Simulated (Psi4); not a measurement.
# GeSiH5Cl (SMILES [SiH3][GeH2][Cl]): B2PLYP/def2-SVP (density fitting for correlation)

Aim: the energy change on altering one bond length of GeSiH5Cl at B2PLYP/def2-SVP (density fitting for correlation), from 2 runs. The job is set up through a Python script.

Program for the calculation: Psi4 1.11.

2 further runs of the same task are left out: 2 set aside as unsound or not needed. Runs told in other sessions of the task aren't counted.

**1. The system as given**

The species is GeSiH5Cl (8 atoms), meant as a singlet with charge 0. SMILES: `[SiH3][GeH2][Cl]`. The coordinates come from a PBE0-D4/def2-TZVP relaxation.

Bond lengths: Si1–Ge2 2.380 Å, Ge2–Cl3 2.169 Å, Si1–H4 1.487 Å, Si1–H5 1.484 Å, Si1–H6 1.484 Å, Ge2–H7 1.537 Å, Ge2–H8 1.537 Å. Some angles: Si1–Ge2–Cl3 106.5°, Si1–Ge2–H7 114.0°, Si1–Ge2–H8 114.0°, Cl3–Ge2–H7 106.1°, Cl3–Ge2–H8 106.1°, Ge2–Si1–H4 109.5°, Ge2–Si1–H5 108.9°, Ge2–Si1–H6 108.9°, H7–Ge2–H8 109.6°, H4–Si1–H5 109.7°.

**2. The energy at B2PLYP/def2-SVP (density fitting for correlation)**

clgeh5si.xyz

```xyz
8
ClGeH5Si
Si    -0.863600     0.827300    -0.302500
Ge     0.738300    -0.882000     0.118400
Cl     1.963100    -0.183700     1.766200
H     -1.744900     0.416200    -1.427300
H     -0.149800     2.078700    -0.658900
H     -1.678500     1.035600     0.920200
H      1.703100    -1.135200    -1.051200
H      0.124600    -2.213900     0.579200
```

clgeh5si.py

```python
import psi4

psi4.set_memory(2200000000)
psi4.set_num_threads(1)
psi4.core.set_output_file('output.dat', False)

with open('clgeh5si.xyz') as f:
    atoms = ''.join(f.readlines()[2:])
m = psi4.geometry('0 1\n' + atoms + 'symmetry c1')

options = {'basis': 'def2-SVP', 'reference': 'rks', 'puream': True, 'e_convergence': 1e-09, 'd_convergence': 1e-08, 'scf_type': 'pk', 'dft_radial_points': 99, 'dft_spherical_points': 590, 'num_frozen_docc': 19}
psi4.set_options(options)

e, wfn = psi4.energy("B2PLYP", return_wfn=True)
print(f'B2PLYP energy: {e:.10f} Eh')
```

Command:

```bash
python clgeh5si.py
```

output.dat:

```text
[...]
  Running in c1 symmetry.
[...]
  Nuclear repulsion =  338.365643184902012
[...]
  Multiplicity = 1
[...]
  Nalpha       = 34
  Nbeta        = 34
[...]
    Number of basis functions: 93
[...]
   @RKS iter   1: -2827.17081279148169   -2.59822e+00   2.43292e-02 DIIS/ADIIS
[...]
   @RKS iter  11: -2828.41686852683688    3.63798e-12   3.74854e-09 DIIS
[...]
    Orbital Energies [Eh]
    ---------------------
    Doubly Occupied:
       1A   -401.449845     2A   -102.858437     3A    -67.232464
       4A    -50.775066     5A    -45.128842     6A    -45.127616
       7A    -45.127541     8A     -9.891848     9A     -7.537063
      10A     -7.531864    11A     -7.531855    12A     -6.646732
      13A     -5.648494    14A     -4.741512    15A     -4.736996
      16A     -4.736975    17A     -3.905677    18A     -3.905109
      19A     -3.905013    20A     -1.419711    21A     -1.416495
      22A     -1.416058    23A     -1.412524    24A     -1.411702
      25A     -0.913366    26A     -0.660808    27A     -0.591238
      28A     -0.440427    29A     -0.435131    30A     -0.413284
      31A     -0.412833    32A     -0.393941    33A     -0.356008
      34A     -0.332779
[...]
  @RKS Final Energy: -2828.41686852683688
   => Energetics <=
    Nuclear Repulsion Energy =            338.3656431849020123
    One-Electron Energy =               -4608.7954938184620914
    Two-Electron Energy =                1503.9557558876488201
    DFT Exchange-Correlation Energy =     -61.9427737809255774
    Empirical Dispersion Energy =           0.0000000000000000
    VV10 Nonlocal Energy =                  0.0000000000000000
    Total Energy =                      -2828.4168685268368790
[...]
 Multipole Moments:
 ------------------------------------------------------------------------------------
     Multipole            Electronic (a.u.)      Nuclear  (a.u.)        Total (a.u.)
 ------------------------------------------------------------------------------------
 L = 1.  Multiply by 2.5417464519 to convert [e a0] to [Debye]
 Dipole X            :          5.9855943           -6.5467643           -0.5611701
 Dipole Y            :         -6.8424483            6.7251019           -0.1173463
 Dipole Z            :          1.2729572           -1.8936689           -0.6207117
 Magnitude           :                                                    0.8449645
[...]
```

Standard output:

```text
B2PLYP energy: -2828.5708019149 Eh
```

It took 21 s on 1 thread of AMD EPYC 7R43 (Zen 3), shared host; peak memory 1.2 GiB.

**3. The distorted shape at the same level**

calc.py

```python
import psi4

psi4.set_memory('2200 MB')
psi4.set_num_threads(1)
psi4.set_output_file('clgeh5si.out', False)

geom = psi4.geometry("""
0 1
Si    -1.346022     0.953906     0.282326
Ge     0.255878    -0.755394     0.703226
Cl     1.480678    -0.057094     2.351026
H     -2.227322     0.542806    -0.842474
H     -0.632222     2.205306    -0.074074
H     -2.160922     1.162206     1.505026
H      1.703100    -1.135200    -1.051200
H     -0.357822    -2.087294     1.164026
symmetry c1
""")

psi4.set_options({
    'puream': True,
    'e_convergence': 1e-09,
    'd_convergence': 1e-08,
    'scf_type': 'pk',
    'dft_radial_points': 99,
    'dft_spherical_points': 590,
    'num_frozen_docc': 19,
})

e_tot = psi4.energy('b2plyp/def2-SVP', molecule=geom)
print('E =', round(e_tot, 9))
```

Command:

```bash
python calc.py
```

clgeh5si.out:

```text
[...]
  Running in c1 symmetry.
[...]
  Nuclear repulsion =  333.756396939185777
[...]
  Multiplicity = 1
[...]
  Nalpha       = 34
  Nbeta        = 34
[...]
    Number of basis functions: 93
[...]
   @RKS iter   1: -2826.93498379131870   -2.62373e+00   2.45814e-02 DIIS/ADIIS
[...]
   @RKS iter  11: -2828.34179578369185   -2.68301e-11   9.30056e-09 DIIS
[...]
    Orbital Energies [Eh]
    ---------------------
    Doubly Occupied:
       1A   -401.473936     2A   -102.871328     3A    -67.243824
       4A    -50.797713     5A    -45.151459     6A    -45.150828
       7A    -45.149808     8A     -9.904549     9A     -7.549761
      10A     -7.544629    11A     -7.544393    12A     -6.668719
      13A     -5.659638    14A     -4.762549    15A     -4.760265
      16A     -4.757658    17A     -3.917042    18A     -3.916109
      19A     -3.916023    20A     -1.440476    21A     -1.438237
      22A     -1.435926    23A     -1.434537    24A     -1.433209
      25A     -0.924059    26A     -0.663096    27A     -0.584850
      28A     -0.445717    29A     -0.434364    30A     -0.421420
      31A     -0.404736    32A     -0.392124    33A     -0.351256
      34A     -0.311119
[...]
  @RKS Final Energy: -2828.34179578369185
   => Energetics <=
    Nuclear Repulsion Energy =            333.7563969391857768
    One-Electron Energy =               -4598.6457494719434180
    Two-Electron Energy =                1498.4335641344512169
    DFT Exchange-Correlation Energy =     -61.8860073853856960
    Empirical Dispersion Energy =           0.0000000000000000
    VV10 Nonlocal Energy =                  0.0000000000000000
    Total Energy =                      -2828.3417957836918504
[...]
 Multipole Moments:
 ------------------------------------------------------------------------------------
     Multipole            Electronic (a.u.)      Nuclear  (a.u.)        Total (a.u.)
 ------------------------------------------------------------------------------------
 L = 1.  Multiply by 2.5417464519 to convert [e a0] to [Debye]
 Dipole X            :          5.1495285           -6.0753888           -0.9258603
 Dipole Y            :         -6.5338454            6.6013950            0.0675495
 Dipole Z            :          2.2811612           -2.4651036           -0.1839424
 Magnitude           :                                                    0.9463694
[...]
```

On the terminal:

```text
E = -2828.498764204
```

Wall time 20 s (1 thread of AMD EPYC 7R43 (Zen 3), shared host); peak memory 1.2 GiB.

**4. What came out**

Level: B2PLYP/def2-SVP (density fitting for correlation), 19 core orbitals frozen.

```
                                                          quantity           value
                                         first shape: total energy  -2828.57080 Eh
                    first shape: HOMO energy (SCF part's orbitals)        -9.06 eV
                    first shape: LUMO energy (SCF part's orbitals)         0.84 eV
                  first shape: HOMO–LUMO gap (SCF part's orbitals)         9.90 eV
                                     distorted shape: total energy  -2828.49876 Eh
                distorted shape: HOMO energy (SCF part's orbitals)        -8.47 eV
                distorted shape: LUMO energy (SCF part's orbitals)        -0.94 eV
              distorted shape: HOMO–LUMO gap (SCF part's orbitals)         7.52 eV
energy change with the Ge2–H7 bond stretched from 1.537 to 2.306 Å        1.960 eV
```

With the Ge2–H7 bond stretched from 1.537 to 2.306 Å the energy rises by 1.96 eV (45 kcal/mol). The first shape isn't relaxed at this level, so the change isn't measured from a minimum.
